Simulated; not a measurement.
**Ca: other elements on the same sites**

Computed with an electronic-structure code (DFT PBE, scalar-relativistic, plane waves, PAW, unless a step's input says otherwise).

## Step 1: Starting point

Symmetry: I4/mmm, No. 139, tetragonal system. Conventional cell: a = 3.910 Å, b = 3.910 Å, c = 5.511 Å, α = 90.00°, β = 90.00°, γ = 90.00°. Ca (site symmetry 4/mmm) is surrounded by 12 Ca at 3.90 to 3.91 Å.

Structure file:

```
Ca
1.0
    -1.95522    1.95488    2.75540
     1.95522   -1.95488    2.75540
     1.95522    1.95488   -2.75540
Ca
1
Direct
  0.50000 0.50000 0.00000
```

It goes back to a database entry, which need not be the stable form.

This cell was relaxed beforehand with the same method: volume 42.13 Å³/atom, gap on the mesh none (metal).

## Step 2: Swap Ca → Mg

Mg starts from the relaxed positions of Ca, with all lengths scaled by 0.858 from the atoms' radii.

## Step 3: Probe: one point on a coarse mesh (Mg)

input.yaml

```yaml
crystal:
  lattice:
    - [-1.6777460124, 1.6774490653, 2.3643606626]
    - [1.6777460124, -1.6774490653, 2.3643606626]
    - [1.6777460124, 1.6774490653, -2.3643606626]
  atoms:
    - { symbol: Mg, position: [0.5, 0.5, 0.0] }
basis:
  ecutwfc: 420
kpoints:
  mp_grid: { grid: [8, 8, 8] }
hamiltonian:
  xc: pbe
scf:
  occupations: { method: gaussian, width: 0.1 }
output:
  forces: true
  stress: true
  eigenvalues: true
```

On the command line:

```bash
> dft run input.yaml --threads 1 --pin off --max-ram 1331MiB --backend cpu --events-out ev --progress --plain --runs-dir out
```

**Question.** How long does this run take on 1 thread of an Arm CPU, shared host, and how much memory does it need?

About 1.4 s, with a peak of 0.26 GiB.
